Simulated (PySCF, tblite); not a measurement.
**C5H11BOSi: geometry, infrared bands and NMR shifts**

Aim: predict the infrared bands and NMR shifts of C5H11BOSi (`BC1=CO[Si@@H]1C(C)C`).

Computed with tblite 0.8.0 and PySCF 2.14.0, with density-fitted response routines of our own, on a single molecule in the gas phase. Atoms count from 0, in the outputs and in this text.

**1. The starting structure**

19 atoms, charge 0, multiplicity 1; geometry from: force field or distance geometry start.

Bonds of the start (Å): B0–C1 1.60, C1–C2 1.32, C2–O3 1.40, O3–Si4 1.70, Si4–C5 1.83, C5–C6 1.48, C5–C7 1.52, Si4–C1 1.79, B0–H8 1.19, B0–H9 1.18, C2–H10 1.07, Si4–H11 1.49, C5–H12 1.13, C6–H13 1.11, C6–H14 1.13, C6–H15 1.13, C7–H16 1.10, C7–H17 1.11, C7–H18 1.10.

**2. Geometry optimisation with GFN2-xTB**

What the job is given:

```
{"job": {"kind": "relax", "xc": "GFN2-xTB", "basis": "xTB"}, "charge": 0, "multiplicity": 1}
B      2.648400    -0.933300     0.458800
C      1.822400     0.407500     0.185700
C      2.022300     1.653200     0.586600
O      0.910400     2.230600    -0.044500
Si     0.324700     0.786900    -0.721800
C     -1.304900     0.213400    -0.125400
C     -1.303600    -0.702100     1.041200
C     -1.988600    -0.468500    -1.301700
H      3.782600    -0.961900     0.108800
H      2.252000    -1.501900     1.419300
H      2.785200     2.093800     1.192900
H      0.462400     0.697900    -2.204900
H     -1.958600     1.094500     0.127500
H     -0.509900    -1.471500     1.060000
H     -1.285200    -0.061400     1.972300
H     -2.271200    -1.282000     1.074300
H     -1.189400    -0.951700    -1.888300
H     -2.416800     0.314500    -1.962500
H     -2.791800    -1.148800    -0.985600
```

On the command line:

```sh
$ OMP_NUM_THREADS=1 python probes_run.py task.json out
```

This one command runs all jobs of the session in turn.

What it wrote:

```text
step      E/eV     max force
  0    -632.95466    6.572
  1    -633.63546    1.618
  2    -633.78012    1.194
  3    -633.90093    0.657
  4    -633.98286    0.629
  5    -634.03431    0.628
  6    -634.06057    0.450
  7    -634.08198    0.366
  8    -634.10274    0.441
  9    -634.12205    0.413
 10    -634.13747    0.317
 11    -634.14745    0.231
 12    -634.15305    0.157
 13    -634.15734    0.178
 14    -634.16207    0.193
 15    -634.16717    0.219
 16    -634.17244    0.194
 17    -634.17762    0.149
 18    -634.18259    0.182
 19    -634.18755    0.182
 20    -634.19297    0.217
 21    -634.19912    0.186
 22    -634.20582    0.208
 23    -634.21207    0.152
 24    -634.21678    0.143
 25    -634.22060    0.165
 26    -634.22468    0.151
 27    -634.22909    0.172
 28    -634.23352    0.155
 29    -634.23776    0.164
 30    -634.24240    0.212
 31    -634.24670    0.183
 32    -634.24926    0.120
 33    -634.25139    0.146
 34    -634.25342    0.117
 35    -634.25782    0.103
 36    -634.25945    0.094
 37    -634.26140    0.085
 38    -634.26262    0.086
 39    -634.26427    0.100
 40    -634.26585    0.079
 41    -634.26702    0.063
 42    -634.26766    0.048
 43    -634.26812    0.050
 44    -634.26863    0.047
 45    -634.26924    0.060
 46    -634.26975    0.049
 47    -634.27022    0.052
 48    -634.27077    0.056
 49    -634.27153    0.076
 50    -634.27253    0.094
 51    -634.27371    0.084
 52    -634.27497    0.086
 53    -634.27634    0.075
 54    -634.27786    0.090
 55    -634.27945    0.114
 56    -634.28105    0.093
 57    -634.28271    0.091
 58    -634.28485    0.106
 59    -634.28822    0.180
 60    -634.29319    0.255
 61    -634.27842    0.791
 62    -634.30191    0.162
 63    -634.30664    0.140
 64    -634.31344    0.554
 65    -634.32257    0.129
 66    -634.32706    0.145
 67    -634.32960    0.634
 68    -634.34159    0.154
 69    -634.34616    0.165
 70    -634.35029    0.534
 71    -634.36018    0.219
 72    -634.36504    0.207
 73    -634.37599    0.298
 74    -634.37920    0.118
 75    -634.38125    0.121
 76    -634.38589    0.170
 77    -634.38886    0.140
 78    -634.39504    0.139
 79    -634.39956    0.124
 80    -634.40122    0.093
 81    -634.40214    0.082
 82    -634.40313    0.094
 83    -634.40395    0.070
 84    -634.40489    0.055
 85    -634.40539    0.061
 86    -634.40649    0.064
 87    -634.40749    0.078
 88    -634.40847    0.066
 89    -634.40910    0.058
 90    -634.40967    0.055
 91    -634.41024    0.064
 92    -634.41074    0.067
 93    -634.41108    0.045
 94    -634.41129    0.036
 95    -634.41148    0.032
 96    -634.41172    0.036
 97    -634.41195    0.035
 98    -634.41210    0.030
 99    -634.41221    0.025
100    -634.41233    0.031
101    -634.41252    0.039
102    -634.41282    0.033
103    -634.41301    0.025
104    -634.41314    0.025
105    -634.41331    0.036
106    -634.41359    0.050
107    -634.41395    0.049
108    -634.41428    0.052
109    -634.41449    0.047
110    -634.41464    0.036
111    -634.41479    0.029
112    -634.41492    0.023
113    -634.41499    0.016
114    -634.41503    0.017
115    -634.41509    0.021
116    -634.41518    0.025
117    -634.41530    0.025
118    -634.41542    0.024
119    -634.41554    0.029
120    -634.41570    0.033
121    -634.41593    0.038
122    -634.41625    0.048
123    -634.41659    0.044
124    -634.41688    0.033
125    -634.41709    0.026
126    -634.41725    0.033
127    -634.41741    0.031
128    -634.41758    0.031
129    -634.41777    0.033
130    -634.41798    0.032
131    -634.41820    0.041
132    -634.41842    0.037
133    -634.41867    0.034
134    -634.41899    0.039
135    -634.41936    0.045
136    -634.41969    0.044
137    -634.41997    0.038
138    -634.42024    0.034
139    -634.42051    0.037
140    -634.42084    0.044
141    -634.42124    0.053
142    -634.42181    0.053
143    -634.42264    0.073
144    -634.42358    0.071
145    -634.42445    0.060
146    -634.42534    0.074
147    -634.42580    0.078
148    -634.42680    0.067
149    -634.42757    0.057
150    -634.42866    0.077
151    -634.42909    0.044
152    -634.42946    0.041
153    -634.42972    0.027
154    -634.42989    0.034
155    -634.43003    0.031
156    -634.43016    0.029
157    -634.43024    0.018
158    -634.43029    0.024
159    -634.43034    0.024
160    -634.43041    0.015
161    -634.43044    0.011
162    -634.43048    0.013
163    -634.43051    0.014
164    -634.43053    0.014
165    -634.43056    0.011
166    -634.43058    0.006
```

Along the way: (not every step is listed)

```csv
step,energy from step 0 (eV),largest force (eV/Å)
0,0.0000,6.5724
1,-0.6808,1.6183
2,-0.8255,1.1941
3,-0.9463,0.6573
4,-1.0282,0.6287
5,-1.0797,0.6282
6,-1.1059,0.4499
7,-1.1273,0.3662
8,-1.1481,0.4405
23,-1.2574,0.1522
38,-1.3080,0.0863
53,-1.3217,0.0751
68,-1.3869,0.1542
83,-1.4493,0.0705
98,-1.4574,0.0304
113,-1.4603,0.0163
128,-1.4629,0.0305
143,-1.4680,0.0727
158,-1.4756,0.0244
161,-1.4758,0.0112
162,-1.4758,0.0130
163,-1.4759,0.0141
164,-1.4759,0.0137
165,-1.4759,0.0110
166,-1.4759,0.0065
```

Close pairs (by a distance rule), those that changed most:

```csv
bond,before (Å),after (Å),change (Å)
C1–Si4,1.792,1.899,+0.107
B0–C1,1.598,1.513,-0.085
Si4–C5,1.828,1.900,+0.072
C2–O3,1.403,1.347,-0.056
C5–C6,1.483,1.529,+0.047
O3–Si4,1.699,1.745,+0.046
C6–H14,1.130,1.088,-0.043
C6–H15,1.129,1.089,-0.039
```

The final coordinates are the input of the step that follows.

**3. Harmonic vibrations with GFN2-xTB**

What the job is given:

```
{"job": {"kind": "ir", "xc": "GFN2-xTB", "basis": "xTB"}, "charge": 0, "multiplicity": 1}
B      2.847934    -0.951832     0.148161
C      1.891783     0.220418     0.103454
C      1.913341     1.406967     0.762636
O      0.846117     2.144666     0.400285
Si     0.312542     0.901646    -0.701630
C     -1.418332     0.260493    -0.251419
C     -1.477046    -0.280139     1.178099
C     -1.860760    -0.810041    -1.244820
H      3.762576    -0.916773     0.879633
H      2.672528    -1.888736    -0.531754
H      2.598413     1.832406     1.480592
H      0.418695     1.483633    -2.035770
H     -2.121757     1.096990    -0.323517
H     -0.798865    -1.122955     1.297070
H     -1.196177     0.489587     1.893682
H     -2.485679    -0.616585     1.415246
H     -1.199189    -1.671205    -1.195473
H     -1.843049    -0.425708    -2.261494
H     -2.872876    -1.143581    -1.020444
```

What it wrote:

```text
mode    cm-1     km/mol
  1      36.0      0.05
  2      72.5      0.45
  3     100.4      0.50
  4     207.4      0.35
  5     220.3      0.35
  6     221.8      0.82
  7     230.2      1.00
  8     249.5      1.02
  9     267.5      1.07
 10     293.5      1.62
 11     390.4      5.97
 12     439.0     43.96
 13     491.8     51.34
 14     561.7     55.95
 15     571.1     28.71
 16     643.6     56.05
 17     693.1     30.11
 18     751.1    189.79
 19     819.1    173.76
 20     845.4     21.90
 21     857.7      2.48
 22     946.9      4.70
 23     948.9     20.21
 24     995.6      0.48
 25    1039.3      3.90
 26    1098.6    182.30
 27    1133.6     29.89
 28    1135.0     13.91
 29    1179.0      0.28
 30    1195.5    156.84
 31    1262.4     15.39
 32    1278.1     12.09
 33    1299.0      0.03
 34    1411.3      2.79
 35    1424.2      0.92
 36    1497.8      0.63
 37    1502.1      2.73
 38    1509.9      3.50
 39    1510.8      7.92
 40    1553.6    345.48
 41    2300.0    316.62
 42    2615.3    174.49
 43    2646.2    147.25
 44    2923.9     35.33
 45    3009.7     20.44
 46    3015.4     70.09
 47    3025.5     19.05
 48    3034.0     20.02
 49    3036.7     52.34
 50    3042.5     28.74
 51    3059.7     54.94
```

Which atoms move in the most intense modes:

```csv
cm⁻¹,km/mol,atoms
751,189.8,"Si4 44 %, C5 12 %, H11 11 %"
819,173.8,"H9 36 %, H8 33 %, B0 27 %"
1099,182.3,"H10 37 %, O3 25 %, C2 23 %"
1196,156.8,"H10 24 %, H9 19 %, C2 18 %, C1 13 %"
1554,345.5,"C1 57 %, C2 35 %"
2300,316.6,H11 97 %
2615,174.5,"H8 65 %, H9 31 %"
2646,147.2,"H9 62 %, H8 27 %, B0 11 %"
```

**4. Shielding tensors: PBE0/pcSseg-1**

Same as in step 3 but for these lines:

```diff
@@ -1,2 +1,2 @@
-{"job": {"kind": "ir", "xc": "GFN2-xTB", "basis": "xTB"}, "charge": 0, "multiplicity": 1}
+{"job": {"kind": "nmr", "xc": "PBE0", "basis": "pcSseg-1"}, "charge": 0, "multiplicity": 1}
 B      2.847934    -0.951832     0.148161
```

With the program's defaults for keys left out, this is: GIAO PBE0/pcSseg-1 NMR shielding, non-relativistic, gas phase.

What it wrote:

```text
coarse grid: 16048 points
cycle   1  E = -585.9970013616  dE =  9.360e-01  |g| = 7.438e-01  |ddm| = 3.806e+00
cycle   2  E = -585.8874118458  dE =  1.096e-01  |g| = 1.072e+00  |ddm| = 1.377e+00
cycle   3  E = -586.1142421934  dE = -2.268e-01  |g| = 1.459e-01  |ddm| = 8.412e-01
cycle   4  E = -586.1181155152  dE = -3.873e-03  |g| = 6.406e-02  |ddm| = 1.713e-01
cycle   5  E = -586.1189907257  dE = -8.752e-04  |g| = 2.166e-02  |ddm| = 6.486e-02
cycle   6  E = -586.1191023337  dE = -1.116e-04  |g| = 4.362e-03  |ddm| = 2.222e-02
cycle   7  E = -586.1191072455  dE = -4.912e-06  |g| = 1.105e-03  |ddm| = 5.082e-03
final grid: 149480 points
cycle   8  E = -586.1757928441  dE = -3.613e-05  |g| = 1.203e-02  |ddm| = 2.829e-02
cycle   9  E = -586.1757488481  dE =  4.400e-05  |g| = 1.907e-02  |ddm| = 2.230e-02
cycle  10  E = -586.1758230371  dE = -7.419e-05  |g| = 3.055e-03  |ddm| = 1.495e-02
cycle  11  E = -586.1758251159  dE = -2.079e-06  |g| = 3.589e-04  |ddm| = 2.650e-03
cycle  12  E = -586.1758251437  dE = -2.780e-08  |g| = 1.587e-04  |ddm| = 4.627e-04
cycle  13  E = -586.1758251501  dE = -6.421e-09  |g| = 4.589e-05  |ddm| = 1.700e-04
cycle  14  E = -586.1758251506  dE = -4.829e-10  |g| = 9.694e-06  |ddm| = 4.228e-05
converged SCF energy = -586.1758251506

GIAO shielding tensors (ppm)
atom      isotropic    diamagn.    paramagn.     s11        s22        s33       span
  0 B       40.447     194.125    -153.678    -12.187     -2.886    136.413    148.600
  1 C       54.005     257.602    -203.597    -37.411     57.888    141.538    178.949
  2 C       -9.279     257.276    -266.555   -115.410      3.664     83.909    199.318
  3 O      114.428     400.573    -286.145    -17.970     87.735    273.517    291.487
  4 Si     299.684     880.542    -580.858    239.338    310.348    349.367    110.029
  5 C      165.794     252.866     -87.073    160.942    166.926    169.513      8.571
  6 C      168.553     249.080     -80.527    158.048    159.621    187.991     29.944
  7 C      170.616     248.439     -77.823    157.085    165.505    189.259     32.173
  8 H       25.243      29.700      -4.457     19.986     27.456     28.286      8.300
  9 H       25.533      31.097      -5.564     20.040     27.545     29.014      8.974
 10 H       23.403      30.710      -7.307     22.015     23.076     25.119      3.104
 11 H       25.792      29.556      -3.764     22.753     24.432     30.191      7.439
 12 H       30.207      32.035      -1.828     26.237     28.215     36.169      9.932
 13 H       30.657      32.464      -1.807     26.895     29.275     35.801      8.906
 14 H       30.206      31.729      -1.524     25.203     28.629     36.785     11.581
 15 H       30.518      30.626      -0.108     26.012     28.191     37.351     11.339
 16 H       30.790      31.390      -0.600     26.647     29.122     36.601      9.954
 17 H       30.411      29.958       0.453     25.635     28.093     37.505     11.870
 18 H       30.375      29.484       0.891     26.132     27.895     37.099     10.967
```

It took 61 s on 1 thread of Arm Neoverse N1, shared host; peak memory 0.91 GiB.

The references, computed at this level on geometries of the same kind, shield at (ppm): 1H TMS 31.72, 13C TMS 186.9, 29Si TMS 349.2, 17O H2O 336.1, 11B BF3·OEt2 100.1. Their shielding less the atom's gives the shift. The references are single molecules in the gas phase, so shifts against H2O, NH3, PH3, H3PO4 or CFCl3 are not on the usual liquid scales and can be off by tens of ppm. Atoms listed in one row are averaged.

```csv
atoms,environment,σ (ppm),δ (ppm),δ scaled to CDCl3
C2,alkene carbon bearing oxygen,-9.3,196.2,189.6
C1,β carbon of an enol-ether or enamine type C=C,54.0,132.9,127.8
C5,sp3 CH bonded to Si,165.8,21.1,18.7
C6,methyl carbon,168.6,18.4,16.0
C7,methyl carbon,170.6,16.3,14.0
H10,hydrogen on an alkene carbon bearing oxygen,23.40,8.31,7.94
"H8, H9",hydrogen on a boron bonded to C,25.39,6.33,–
H11,"hydrogen on a silicon bonded to 2 C, O, in a 4-membered ring",25.79,5.93,–
H12,hydrogen on an sp3 CH bonded to Si,30.21,1.51,1.53
"H13, H14, H15",hydrogen on a methyl carbon,30.46,1.26,1.29
"H16, H17, H18",hydrogen on a methyl carbon,30.53,1.19,1.23
B0,"boron bonded to C, 2 H",40.4,59.6,–
O3,"oxygen bonded to C, Si, in a 4-membered ring",114.4,221.7,–
Si4,"silicon bonded to 2 C, O, H, in a 4-membered ring",299.7,49.5,–
```

The scaled column applies a straight-line fit of computed shieldings to shifts measured in CDCl3 (root-mean-square error 0.16 ppm for H, 1.9 ppm for C).

The run also stored atomic charges by several schemes (e):

```csv
atoms,Mulliken,IAO,Hirshfeld,ESP fit
B0,0.19,-0.05,0.08,0.20
C1,-0.66,-0.48,-0.22,-0.43
C2,0.27,0.16,0.09,0.25
O3,-0.54,-0.58,-0.21,-0.45
Si4,1.01,1.09,0.44,0.60
C5,-0.63,-0.37,-0.10,0.24
C6,-0.24,-0.41,-0.12,-0.55
C7,-0.26,-0.42,-0.12,-0.52
```

Mayer bond orders: B0–C1 1.15, C1–C2 1.55, C2–O3 1.08, O3–Si4 0.79, Si4–C5 0.88, C5–C6 1.03, C5–C7 1.03, Si4–C1 0.92.

Ring of atoms C1, C2, O3, Si4: NICS(0) 0.7, NICS(1) -1.4, NICS(1)zz 2.3 ppm (means of both faces).

**5. What came out**

| quantity | value |
| --- | --- |
| strongest single infrared mode (GFN2-xTB) | 1554 cm⁻¹, 345 km/mol |
| zero-point energy (GFN2-xTB) | 92.3 kcal/mol |
| 13C shifts against TMS (PBE0/pcSseg-1) | 196.2, 132.9, 21.1, 18.4, 16.3 ppm |
| 1H shifts against TMS (PBE0/pcSseg-1, means over atoms taken as alike) | 8.31, 6.33, 5.93, 1.51, 1.26, 1.19 ppm |
| 11B shifts against BF3·OEt2 (PBE0/pcSseg-1) | 59.6 ppm |
| 17O shifts against H2O (PBE0/pcSseg-1) | 221.7 ppm |
| 29Si shifts against TMS (PBE0/pcSseg-1) | 49.5 ppm |

In words: The optimisation took 166 steps and gained 1.476 eV; among the close pairs (by a distance rule), C1–Si4 changed most, from 1.792 to 1.899 Å. No mode is imaginary among the 51: a minimum at this level. The strongest single mode, at 1554 cm⁻¹, moves mainly C1 and C2. Unscaled tight-binding wavenumbers are off by several per cent, some by more. Its intensities can rank the bands wrongly. C2 (alkene carbon bearing oxygen) lies farthest downfield among carbon, at 196.2 ppm; an sp2 carbon further deshielded by the attached heteroatom. At PBE0/pcSseg-1: Shielding is most anisotropic at O3 (span 291 ppm, paramagnetic term -286 ppm).
